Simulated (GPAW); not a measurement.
Runs of GPAW 26.7.0 on Hf2Pd2Se2Br2O3. Symmetry: P6mm, No. 183, hexagonal system. The conventional cell has a = 5.759 Å, b = 5.759 Å, c = 8.525 Å, α = 90.00°, β = 90.00°, γ = 120.00°. Around Hf (site symmetry 3m) lie 3 O at 1.92 Å. Pd (site symmetry 3m) is surrounded by 1 Se at 2.33 Å. Se (site symmetry 3m) is surrounded by 1 Pd at 2.33 Å and 1 Hf at 2.67 Å. Around Br (site symmetry 6mm) lie 6 Pd at 3.33 Å and 6 O at 3.80 Å. Br (site symmetry 6mm) has 6 O at 3.46 Å and 6 Hf at 3.46 Å and 6 Se at 3.74 Å as nearest neighbours. O (site symmetry 2mm) has 2 Hf at 1.92 Å as nearest neighbours. The cell was built by a generator and needn't be a form met in nature.

```tsv
task	level	cell	optimizer	fmax	max steps	convergence	older calculator (legacy_gpaw)	gap on the mesh (eV)	pressure (GPa)	largest force (eV/Å)
single point	vdW-DF-cx	as given	-	-	-	-	-	none	-	0.28
single point	PBE+D3(BJ)	as given	-	-	-	-	-	none	-1.3	0.33
single point	vdW-DF	as given	-	-	-	-	-	none	-	0.63
single point	PBE+D4	as given	-	-	-	-	-	none	-1.3	(a)
single point	PBE	as given	-	-	-	-	-	none	0.7	0.34
relaxation of cell and atoms	PBE+D4	relaxed	BFGS	0.02 eV/Å	60	density=1e-05 forces=0.0001	-	none	0.0	0.01
single point	optB88-vdW	as given	-	-	-	-	yes	none	-	(b)
single point	vdW-DF2	as given	-	-	-	-	-	none	-	0.81
```

Alike in all rows: potentials or basis GPAW PAW data sets (gpaw-data 1.2.1), pw; no spin polarisation; k mesh 3 × 3 × 2; cutoff (eV) 800; smearing fermi-dirac 0.05 eV; the mesh is coarse, so values aren't converged.

Q: Estimate the missing entries.

A: (a) 0.27; (b) 0.40.

Caveats: all runs use coarse meshes; the PAW data sets were made with another functional, which shifts forces and pressure a little (some runs); pairwise dispersion overbinds metals, which lowers pressure and volume (some runs); the real-space grid changes only in steps as the cell moves (some runs); with rounded positions the older calculator's symmetry can spoil forces and stress (some runs).

A k mesh can miss the band edges, and the runs leave out spin-orbit coupling on Br, Hf, Pd, Se.

A gap of «none» marks a metal or a gap under the smearing width.

Not every run made on this cell is shown here.

Time and hardware: 8 timed runs behind this (inputs of 11 atoms) needed 4.1 min to 1.7 h of wall time each (median 5.4 min), on one thread of various AMD EPYC, Arm Neoverse and Intel Xeon processors. Of these: PBE single point, 4.1 min; vdW-DF2 single point, 4.4 min; PBE+D4 single point, 5.2 min; PBE+D3(BJ) single point, 5.6 min; optB88-vdW single point, 8.5 min; PBE+D4 cell relaxation, 1.7 h. This isn't a like-for-like benchmark. The hosts were shared, so the times are rough.
